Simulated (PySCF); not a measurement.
**FrH: the SCF solver's settings**

The same problem is solved with other solver options, one edit a run.

Program: PySCF 2.14.0. Level of theory: method and basis as typed in the scripts. These are calculated values, not measurements.

2 further runs of the same task are left out: 2 that didn't finish.

## Step 1: Where the work starts

FrH: 2 atoms, charge 0, spin multiplicity 1.

Bond lengths: Fr1–H2 2.525 Å.

## Step 2: The base run

Input file input.py:

```python
from pyscf import gto, scf

mol = gto.M(
    atom='Fr 0 0 0; H 0 0 2.525',
    basis='crenbl',
    ecp={'Fr': 'crenbl'},
    charge=0,
    spin=0,
    verbose=4,
)
mf = scf.UHF(mol)
mf.kernel()
mf.dip_moment()
print('orbital energies (hartree):', [e[max(0, n-3):n+3].round(4) for e, n in zip(mf.mo_energy, mol.nelec)])
```

Started as:

```
$ python input.py
```

The log of this run is left out.

Base result: E(SCF) = -19.465819 Eh, 12 cycles, μ = 8.85 D.

The bond length is a typed value, not an optimised one.

## Step 3: Point-group symmetry on

Variant 1 changes point-group symmetry: off → on.

input.py, as its differences from that of step 2:

```diff
@@ -8,2 +8,3 @@
     spin=0,
+    symmetry=True,
     verbose=4,
```

Started as:

```
$ python input.py
```

Output (excerpt; [...] marks lines left out):

```text
[lines on the frontier levels of each cycle are left out]
PySCF version 2.14.0

[INPUT] verbose = 4
[INPUT] num. atoms = 2
[INPUT] num. electrons = 10
[INPUT] charge = 0
[INPUT] spin (= nelec alpha-beta = 2S) = 0
[INPUT] symmetry True subgroup None
[INPUT] Mole.unit = angstrom
[INPUT] Symbol           X                Y                Z      unit          X                Y                Z       unit  Magmom
[INPUT]  1 Fr     0.000000000000   0.000000000000   0.000000000000 AA    0.000000000000   0.000000000000   0.000000000000 Bohr   0.0
[INPUT]  2 H      0.000000000000   0.000000000000   2.525000000000 AA    0.000000000000   0.000000000000   4.771558464527 Bohr   0.0

nuclear repulsion = 1.88617619733861
point group symmetry = Coov
symmetry origin: [0.         0.         0.05422226]
symmetry axis x: [1. 0. 0.]
symmetry axis y: [0. 1. 0.]
symmetry axis z: [0. 0. 1.]
num. orbitals of irrep A1 = 18
num. orbitals of irrep E1x = 9
num. orbitals of irrep E1y = 9
num. orbitals of irrep E2x = 4
num. orbitals of irrep E2y = 4
number of shells = 18
number of NR pGTOs = 44
number of NR cGTOs = 44
basis = crenbl
ecp = {'Fr': 'crenbl'}

******** <class 'pyscf.scf.uhf_symm.SymAdaptedUHF'> ********
method = SymAdaptedUHF
initial guess = minao
damping factor = 0
level_shift factor = 0
DIIS = <class 'pyscf.scf.diis.CDIIS'>
diis_start_cycle = 1
diis_space = 8
diis_damp = 0
SCF conv_tol = 1e-09
SCF conv_tol_grad = None
SCF max_cycles = 50
direct_scf = True
direct_scf_tol = 1e-13
number electrons alpha = 5  beta = 5
Freeze 0 electrons in irreps []
    10 free electrons in irreps A1 E1x E1y E2x E2y
Set gradient conv threshold to 3.16228e-05
init E= -11.2625898678628
cycle= 1 E= -19.4285956913193  delta_E= -8.17  |g|= 0.37  |ddm|= 33.5
cycle= 2 E= -19.4643514428707  delta_E= -0.0358  |g|= 0.046  |ddm|= 3.82
cycle= 3 E= -19.4656437749225  delta_E= -0.00129  |g|= 0.0134  |ddm|= 0.778
cycle= 4 E= -19.4657959713872  delta_E= -0.000152  |g|= 0.00215  |ddm|= 0.0915
cycle= 5 E= -19.4658165849712  delta_E= -2.06e-05  |g|= 0.000574  |ddm|= 0.0406
cycle= 6 E= -19.465818529802  delta_E= -1.94e-06  |g|= 0.000143  |ddm|= 0.00901
cycle= 7 E= -19.4658186373135  delta_E= -1.08e-07  |g|= 3.47e-05  |ddm|= 0.0026
cycle= 8 E= -19.4658186427168  delta_E= -5.4e-09  |g|= 1.82e-05  |ddm|= 0.000787
cycle= 9 E= -19.4658186445958  delta_E= -1.88e-09  |g|= 1.45e-05  |ddm|= 0.000178
cycle= 10 E= -19.4658186472849  delta_E= -2.69e-09  |g|= 8.18e-06  |ddm|= 0.000319
cycle= 11 E= -19.465818648343  delta_E= -1.06e-09  |g|= 1.48e-06  |ddm|= 0.000308
cycle= 12 E= -19.4658186483591  delta_E= -1.61e-11  |g|= 3.67e-07  |ddm|= 4.48e-05
Extra cycle  E= -19.4658186483595  delta_E= -3.84e-13  |g|= 2.12e-07  |ddm|= 5.58e-06
converged SCF energy = -19.4658186483595  <S^2> = 2.2106761e-12  2S+1 = 1
Dipole moment(X, Y, Z, Debye):  0.00000,  0.00000, -8.85209
orbital energies (hartree): [array([-0.6102, -0.6046, -0.226 ,  0.012 ,  0.0336,  0.0336]), array([-0.6102, -0.6046, -0.226 ,  0.012 ,  0.0336,  0.0336])]
```

Run time: 0.68 s. Hardware: 1 thread, shared host.

Result: E(SCF) = -19.465819 Eh (no change), 12 cycles, μ = 8.85 D.

## Step 4: Smearing width 0.2 hartree

Variant 2 changes smearing width: none → 0.2 hartree.

input.py, as its differences from that of step 2:

```diff
@@ -11,2 +11,3 @@
 mf = scf.UHF(mol)
+mf = scf.addons.smearing_(mf, sigma=0.2, method='fermi')
 mf.kernel()
```

Started as:

```
$ python input.py
```

Output:

```text
[... 7 set-up lines left out, the same as in an earlier log ...]
[INPUT] symmetry False subgroup None
[... 12 set-up lines left out, the same as in an earlier log ...]
******** <class 'pyscf.scf.smearing.SmearingUHF'> ********
method = SmearingUHF
[... 14 set-up lines left out, the same as in an earlier log ...]
init E= -11.2625898678628
    sigma = 0.2  Optimized mu = -0.469984423476  entropy = 13.3678334661
    Total E(T) = -18.0171419066145  Free energy = -20.6907085998285  E0 = -19.3539252532215
cycle= 1 E= -18.0171419066145  delta_E= -6.75  |g|= 0.448  |ddm|= 33.1
    sigma = 0.2  Optimized mu = -0.490990466088  entropy = 12.8248186697
    Total E(T) = -18.158216449246  Free energy = -20.7231801831926  E0 = -19.4406983162193
cycle= 2 E= -18.158216449246  delta_E= -0.141  |g|= 0.163  |ddm|=  4.5
    sigma = 0.2  Optimized mu = -0.453894047799  entropy = 13.4547948946
    Total E(T) = -18.0356696816002  Free energy = -20.7266286605255  E0 = -19.3811491710628
cycle= 3 E= -18.0356696816002  delta_E= 0.123  |g|= 0.0889  |ddm|= 1.09
    sigma = 0.2  Optimized mu = -0.467633414287  entropy = 13.2561378142
    Total E(T) = -18.0770445233863  Free energy = -20.7282720862167  E0 = -19.4026583048015
cycle= 4 E= -18.0770445233863  delta_E= -0.0414  |g|= 0.00568  |ddm|= 0.297
    sigma = 0.2  Optimized mu = -0.467282764975  entropy = 13.2674646766
    Total E(T) = -18.0747843530606  Free energy = -20.7282772883716  E0 = -19.4015308207161
cycle= 5 E= -18.0747843530606  delta_E= 0.00226  |g|= 0.00413  |ddm|= 0.021
    sigma = 0.2  Optimized mu = -0.467696236738  entropy = 13.2615194335
    Total E(T) = -18.0759771360618  Free energy = -20.7282810227681  E0 = -19.402129079415
cycle= 6 E= -18.0759771360618  delta_E= -0.00119  |g|= 0.000298  |ddm|= 0.0158
    sigma = 0.2  Optimized mu = -0.467715266824  entropy = 13.2612326756
    Total E(T) = -18.0760345494087  Free energy = -20.7282810845343  E0 = -19.4021578169715
cycle= 7 E= -18.0760345494087  delta_E= -5.74e-05  |g|= 8.29e-05  |ddm|= 0.00154
    sigma = 0.2  Optimized mu = -0.467723859078  entropy = 13.2611452691
    Total E(T) = -18.076052056143  Free energy = -20.7282811099596  E0 = -19.4021665830513
cycle= 8 E= -18.076052056143  delta_E= -1.75e-05  |g|= 4.81e-05  |ddm|= 0.000315
    sigma = 0.2  Optimized mu = -0.46771905158  entropy = 13.2611979893
    Total E(T) = -18.0760415260845  Free energy = -20.728281123952  E0 = -19.4021613250183
cycle= 9 E= -18.0760415260845  delta_E= 1.05e-05  |g|= 6.63e-06  |ddm|= 0.000292
    sigma = 0.2  Optimized mu = -0.467720487168  entropy = 13.261181328
    Total E(T) = -18.0760448584591  Free energy = -20.7282811240563  E0 = -19.4021629912577
cycle= 10 E= -18.0760448584591  delta_E= -3.33e-06  |g|= 1.04e-06  |ddm|= 3.17e-05
    sigma = 0.2  Optimized mu = -0.467720234065  entropy = 13.2611844555
    Total E(T) = -18.0760442329611  Free energy = -20.7282811240577  E0 = -19.4021626785094
cycle= 11 E= -18.0760442329611  delta_E= 6.25e-07  |g|= 2.65e-07  |ddm|= 4.5e-06
    sigma = 0.2  Optimized mu = -0.467720278878  entropy = 13.2611838485
    Total E(T) = -18.0760443543496  Free energy = -20.7282811240577  E0 = -19.4021627392037
cycle= 12 E= -18.0760443543496  delta_E= -1.21e-07  |g|= 4.28e-08  |ddm|= 1.96e-06
    sigma = 0.2  Optimized mu = -0.467720282663  entropy = 13.2611838084
    Total E(T) = -18.0760443623795  Free energy = -20.7282811240577  E0 = -19.4021627432186
cycle= 13 E= -18.0760443623795  delta_E= -8.03e-09  |g|= 4.62e-08  |ddm|= 1.77e-07
    sigma = 0.2  Optimized mu = -0.467720280628  entropy = 13.261183837
    Total E(T) = -18.0760443566496  Free energy = -20.7282811240577  E0 = -19.4021627403537
cycle= 14 E= -18.0760443566496  delta_E= 5.73e-09  |g|= 2.85e-08  |ddm|= 9.05e-08
    sigma = 0.2  Optimized mu = -0.467720278049  entropy = 13.2611838592
    Total E(T) = -18.0760443522121  Free energy = -20.7282811240577  E0 = -19.4021627381349
cycle= 15 E= -18.0760443522121  delta_E= 4.44e-09  |g|= 2.43e-08  |ddm|= 1.25e-07
    sigma = 0.2  Optimized mu = -0.467720277648  entropy = 13.261183869
    Total E(T) = -18.076044350267  Free energy = -20.7282811240578  E0 = -19.4021627371624
cycle= 16 E= -18.076044350267  delta_E= 1.95e-09  |g|= 1.53e-08  |ddm|= 3.34e-08
    sigma = 0.2  Optimized mu = -0.467720277032  entropy = 13.2611838883
    Total E(T) = -18.0760443463921  Free energy = -20.7282811240578  E0 = -19.4021627352249
cycle= 17 E= -18.0760443463921  delta_E= 3.87e-09  |g|= 1.38e-08  |ddm|= 8.49e-08
    sigma = 0.2  Optimized mu = -0.467720275864  entropy = 13.2611839035
    Total E(T) = -18.0760443433627  Free energy = -20.7282811240578  E0 = -19.4021627337102
cycle= 18 E= -18.0760443433627  delta_E= 3.03e-09  |g|= 9.98e-09  |ddm|= 3.56e-08
    sigma = 0.2  Optimized mu = -0.467720274986  entropy = 13.2611839146
    Total E(T) = -18.0760443411369  Free energy = -20.7282811240577  E0 = -19.4021627325973
cycle= 19 E= -18.0760443411369  delta_E= 2.23e-09  |g|= 1.19e-08  |ddm|= 3.3e-08
    sigma = 0.2  Optimized mu = -0.467720274903  entropy = 13.2611839157
    Total E(T) = -18.0760443409157  Free energy = -20.7282811240578  E0 = -19.4021627324867
cycle= 20 E= -18.0760443409157  delta_E= 2.21e-10  |g|= 1.17e-08  |ddm|= 1.16e-08
    sigma = 0.2  Optimized mu = -0.46772027726  entropy = 13.261183875
    Total E(T) = -18.0760443490628  Free energy = -20.7282811240577  E0 = -19.4021627365602
Extra cycle  E= -18.0760443490628  delta_E= -8.15e-09  |g|= 8.54e-09  |ddm|= 6.18e-08
converged SCF energy = -18.0760443490628  <S^2> = 1.1652901e-12  2S+1 = 1
Dipole moment(X, Y, Z, Debye):  0.00000, -0.00000,  3.21039
orbital energies (hartree): [array([-0.7484, -0.7484, -0.3414, -0.054 , -0.0077, -0.0077]), array([-0.7484, -0.7484, -0.3414, -0.054 , -0.0077, -0.0077])]
```

Wall time 0.85 s (1 thread, shared host).

The smearing width (0.2 hartree) was meant as a poor choice, so the numbers below may not describe FrH as the base run means it. This run: E(SCF) = -18.076044 Eh, μ = 3.21 D (reversed against the base).

The energy is that at the smeared occupations, without the entropy term.

## Step 5: DIIS space off

Variant 3 changes DIIS space: default → off.

input.py, as its differences from that of step 2:

```diff
@@ -11,2 +11,3 @@
 mf = scf.UHF(mol)
+mf.diis = False
 mf.kernel()
```

Started as:

```
$ python input.py
```

Output:

```text
[... 20 set-up lines left out, the same as in an earlier log ...]
******** <class 'pyscf.scf.uhf.UHF'> ********
method = UHF
[... 3 set-up lines left out, the same as in an earlier log ...]
DIIS disabled
[... 7 set-up lines left out, the same as in an earlier log ...]
init E= -11.2625898678628
[... the frontier-level lines of each cycle are left out ...]
cycle= 1 E= -19.4285956913193  delta_E= -8.17  |g|= 0.37  |ddm|= 33.5
cycle= 2 E= -19.4643514428707  delta_E= -0.0358  |g|= 0.046  |ddm|= 3.82
cycle= 3 E= -19.4656538237497  delta_E= -0.0013  |g|= 0.0126  |ddm|= 0.76
cycle= 4 E= -19.4657946321433  delta_E= -0.000141  |g|= 0.00392  |ddm|= 0.114
cycle= 5 E= -19.4658142681363  delta_E= -1.96e-05  |g|= 0.00138  |ddm|= 0.0309
cycle= 6 E= -19.465817706501  delta_E= -3.44e-06  |g|= 0.000493  |ddm|= 0.00668
cycle= 7 E= -19.4658184199137  delta_E= -7.13e-07  |g|= 0.000215  |ddm|= 0.00354
cycle= 8 E= -19.4658185863602  delta_E= -1.66e-07  |g|= 9.78e-05  |ddm|= 0.00148
cycle= 9 E= -19.4658186282972  delta_E= -4.19e-08  |g|= 5.1e-05  |ddm|= 0.00079
cycle= 10 E= -19.4658186397807  delta_E= -1.15e-08  |g|= 2.89e-05  |ddm|= 0.000412
cycle= 11 E= -19.465818643427  delta_E= -3.65e-09  |g|= 1.92e-05  |ddm|= 0.000225
cycle= 12 E= -19.465818644924  delta_E= -1.5e-09  |g|= 1.47e-05  |ddm|= 0.000131
cycle= 13 E= -19.4658186457522  delta_E= -8.28e-10  |g|= 1.23e-05  |ddm|= 8.62e-05
Extra cycle  E= -19.4658186463169  delta_E= -5.65e-10  |g|= 1.07e-05  |ddm|= 6.49e-05
converged SCF energy = -19.4658186463169  <S^2> = 9.9681031e-08  2S+1 = 1.0000002
Dipole moment(X, Y, Z, Debye): -0.00000, -0.00000, -8.85205
orbital energies (hartree): [array([-0.6102, -0.6046, -0.2261,  0.012 ,  0.0336,  0.0336]), array([-0.6102, -0.6046, -0.226 ,  0.012 ,  0.0336,  0.0336])]
```

Wall time 0.72 s (1 thread, shared host).

Result: E(SCF) = -19.465819 Eh (no change), 13 cycles, μ = 8.85 D.

## Step 6: Second-order solver on

Variant 4 changes second-order solver: off → on.

input.py, as its differences from that of step 2:

```diff
@@ -11,2 +11,3 @@
 mf = scf.UHF(mol)
+mf = mf.newton()
 mf.kernel()
```

Started as:

```
$ python input.py
```

Output:

```text
[... 20 set-up lines left out, the same as in an earlier log ...]
******** <class 'pyscf.soscf.newton_ah.SecondOrderUHF'> ********
method = SecondOrderUHF
[... 13 set-up lines left out, the same as in an earlier log ...]
******** <class 'pyscf.scf.uhf.UHF'> Newton solver flags ********
SCF tol = 1e-09
conv_tol_grad = None
max. SCF cycles = 50
[... 2 set-up lines left out, the same as in an earlier log ...]
max_cycle_inner = 12
max_stepsize = 0.05
ah_start_tol = 1e+09
ah_level_shift = 0
ah_conv_tol = 1e-12
ah_lindep = 1e-14
ah_start_cycle = 1
ah_max_cycle = 40
ah_grad_trust_region = 2.5
kf_interval = 4
kf_trust_region = 5
canonicalization = True
Set conv_tol_grad to 3.16228e-05
[... the frontier-level lines of each cycle are left out ...]
Initial guess E= -19.4285956913193  |g|= 0.37043
macro= 0  E= -19.4657788379893  delta_E= -0.0371831  |g|= 0.0174966  3 KF 9 JK
macro= 1  E= -19.4658186483362  delta_E= -3.98103e-05  |g|= 2.7009e-05  3 KF 11 JK
macro= 2  E= -19.4658186483369  delta_E= -6.71463e-13  |g|= 6.53797e-06  1 KF 2 JK
Canonicalize SCF orbitals
macro X = 3  E=-19.4658186483369  |g|= 6.53797e-06  total 8 KF 26 JK
converged SCF energy = -19.4658186483369  <S^2> = 5.3526783e-10  2S+1 = 1
Dipole moment(X, Y, Z, Debye):  0.00000, -0.00000, -8.85212
orbital energies (hartree): [array([-0.6102, -0.6046, -0.226 ,  0.012 ,  0.0336,  0.0336]), array([-0.6102, -0.6046, -0.226 ,  0.012 ,  0.0336,  0.0336])]
```

Wall time 0.87 s (1 thread, shared host).

This run: E(SCF) = -19.465819 Eh (no change), 3 macro-iterations, μ = 8.85 D.

## Step 7: DIIS space 20

Variant 5 changes DIIS space: default → 20.

input.py, as its differences from that of step 2:

```diff
@@ -11,2 +11,3 @@
 mf = scf.UHF(mol)
+mf.diis_space = 20
 mf.kernel()
```

Started as:

```
$ python input.py
```

Output:

```text
[... 27 set-up lines left out, the same as in an earlier log ...]
diis_space = 20
[... 8 set-up lines left out, the same as in an earlier log ...]
init E= -11.2625898678628
[... the frontier-level lines of each cycle are left out ...]
cycle= 1 E= -19.4285956913193  delta_E= -8.17  |g|= 0.37  |ddm|= 33.5
cycle= 2 E= -19.4643514428707  delta_E= -0.0358  |g|= 0.046  |ddm|= 3.82
cycle= 3 E= -19.4656437749225  delta_E= -0.00129  |g|= 0.0134  |ddm|= 0.778
cycle= 4 E= -19.4657959713871  delta_E= -0.000152  |g|= 0.00215  |ddm|= 0.0915
cycle= 5 E= -19.4658165849712  delta_E= -2.06e-05  |g|= 0.000574  |ddm|= 0.0406
cycle= 6 E= -19.465818529802  delta_E= -1.94e-06  |g|= 0.000143  |ddm|= 0.00901
cycle= 7 E= -19.4658186373135  delta_E= -1.08e-07  |g|= 3.47e-05  |ddm|= 0.0026
cycle= 8 E= -19.4658186427168  delta_E= -5.4e-09  |g|= 1.82e-05  |ddm|= 0.000787
cycle= 9 E= -19.4658186445958  delta_E= -1.88e-09  |g|= 1.45e-05  |ddm|= 0.000178
cycle= 10 E= -19.4658186474005  delta_E= -2.8e-09  |g|= 7.77e-06  |ddm|= 0.000338
cycle= 11 E= -19.4658186483517  delta_E= -9.51e-10  |g|= 1.14e-06  |ddm|= 0.000303
Extra cycle  E= -19.4658186483553  delta_E= -3.57e-12  |g|= 6.95e-07  |ddm|= 1.82e-05
converged SCF energy = -19.4658186483553  <S^2> = 1.6503243e-10  2S+1 = 1
Dipole moment(X, Y, Z, Debye):  0.00000, -0.00000, -8.85208
orbital energies (hartree): [array([-0.6102, -0.6046, -0.226 ,  0.012 ,  0.0336,  0.0336]), array([-0.6102, -0.6046, -0.226 ,  0.012 ,  0.0336,  0.0336])]
```

Wall time 0.76 s (1 thread, shared host).

This run: E(SCF) = -19.465819 Eh (no change), 11 cycles, μ = 8.85 D.

## Step 8: Initial guess 1e

Variant 6 changes initial guess: minao → 1e.

input.py, as its differences from that of step 2:

```diff
@@ -11,2 +11,3 @@
 mf = scf.UHF(mol)
+mf.init_guess = '1e'
 mf.kernel()
```

Started as:

```
$ python input.py
```

Output:

```text
[... 22 set-up lines left out, the same as in an earlier log ...]
initial guess = 1e
[... 13 set-up lines left out, the same as in an earlier log ...]
Initial guess from hcore.
[... the frontier-level lines of each cycle are left out ...]
init E= -16.579749774715
cycle= 1 E= -19.0321985719497  delta_E= -2.45  |g|= 0.671  |ddm|= 24.8
cycle= 2 E= -19.4404081052497  delta_E= -0.408  |g|= 0.176  |ddm|= 8.29
cycle= 3 E= -19.4639620606405  delta_E= -0.0236  |g|= 0.0338  |ddm|= 2.04
cycle= 4 E= -19.465607580634  delta_E= -0.00165  |g|= 0.00948  |ddm|= 0.357
cycle= 5 E= -19.4657921199386  delta_E= -0.000185  |g|= 0.00244  |ddm|= 0.08
cycle= 6 E= -19.4658163004893  delta_E= -2.42e-05  |g|= 0.000566  |ddm|= 0.0296
cycle= 7 E= -19.4658176244189  delta_E= -1.32e-06  |g|= 0.00026  |ddm|= 0.00652
cycle= 8 E= -19.4658179768391  delta_E= -3.52e-07  |g|= 0.000195  |ddm|= 0.00219
cycle= 9 E= -19.4658183461015  delta_E= -3.69e-07  |g|= 0.000131  |ddm|= 0.0029
cycle= 10 E= -19.4658186385567  delta_E= -2.92e-07  |g|= 2.92e-05  |ddm|= 0.00488
cycle= 11 E= -19.4658186482472  delta_E= -9.69e-09  |g|= 4.42e-06  |ddm|= 0.000906
cycle= 12 E= -19.4658186483538  delta_E= -1.07e-10  |g|= 1.16e-06  |ddm|= 9.89e-05
Extra cycle  E= -19.4658186483578  delta_E= -4.03e-12  |g|= 5.55e-07  |ddm|= 2.18e-05
converged SCF energy = -19.4658186483578  <S^2> = 4.2597925e-11  2S+1 = 1
Dipole moment(X, Y, Z, Debye): -0.00000, -0.00000, -8.85207
orbital energies (hartree): [array([-0.6102, -0.6046, -0.226 ,  0.012 ,  0.0336,  0.0336]), array([-0.6102, -0.6046, -0.226 ,  0.012 ,  0.0336,  0.0336])]
```

Wall time 0.67 s (1 thread, shared host).

This run: E(SCF) = -19.465819 Eh (no change), 12 cycles, μ = 8.85 D.

## Step 9: Comparison

| run | E(SCF) (hartree) | from base (eV) | cycles | gap (eV) | SCF dipole (D) |
| --- | --- | --- | --- | --- | --- |
| base | -19.465819 | 0 | 12 | 6.48 | 8.85 |
| point-group symmetry on | -19.465819 | 0.0000 | 12 | 6.48 | 8.85 |
| smearing width 0.2 hartree (poor choice) | -18.076044 | not comparable | 20 | n/a | 3.21 |
| DIIS space off | -19.465819 | 0.0000 | 13 | 6.48 | 8.85 |
| second-order solver on | -19.465819 | 0.0000 | 3 macro | 6.48 | 8.85 |
| DIIS space 20 | -19.465819 | 0.0000 | 11 | 6.48 | 8.85 |
| initial guess 1e | -19.465819 | 0.0000 | 12 | 6.48 | 8.85 |

Wall time on 1 thread, shared host, start-up included: base 0.69 s; point-group symmetry on 0.68 s; smearing width 0.2 hartree (poor choice) 0.85 s; DIIS space off 0.72 s; second-order solver on 0.87 s; DIIS space 20 0.76 s; initial guess 1e 0.67 s.

Distance from each run's final energy (log10 hartree) by cycle:

| run | cycle 1 | cycle 2 | cycle 3 | cycle 5 | cycle 8 | cycle 12 |
| --- | --- | --- | --- | --- | --- | --- |
| base | -1.4 | -2.8 | -3.8 | -5.7 | -8.2 | < -11 |
| point-group symmetry on | -1.4 | -2.8 | -3.8 | -5.7 | -8.2 | < -11 |
| smearing width 0.2 hartree (poor choice) | -1.2 | -1.1 | -1.4 | -2.9 | -5.1 | -8.3 |
| DIIS space off | -1.4 | -2.8 | -3.8 | -5.4 | -7.2 | -8.9 |
| second-order solver on | -4.4 | < -11 | < -11 | done | done | done |
| DIIS space 20 | -1.4 | -2.8 | -3.8 | -5.7 | -8.2 | done |
| initial guess 1e | -0.4 | -1.6 | -2.7 | -4.6 | -6.2 | < -11 |

What this shows: No change of the SCF energy comes from point-group symmetry on or DIIS space off or second-order solver on or DIIS space 20 or initial guess 1e. Rows marked «poor choice» come from settings spoiled on purpose.
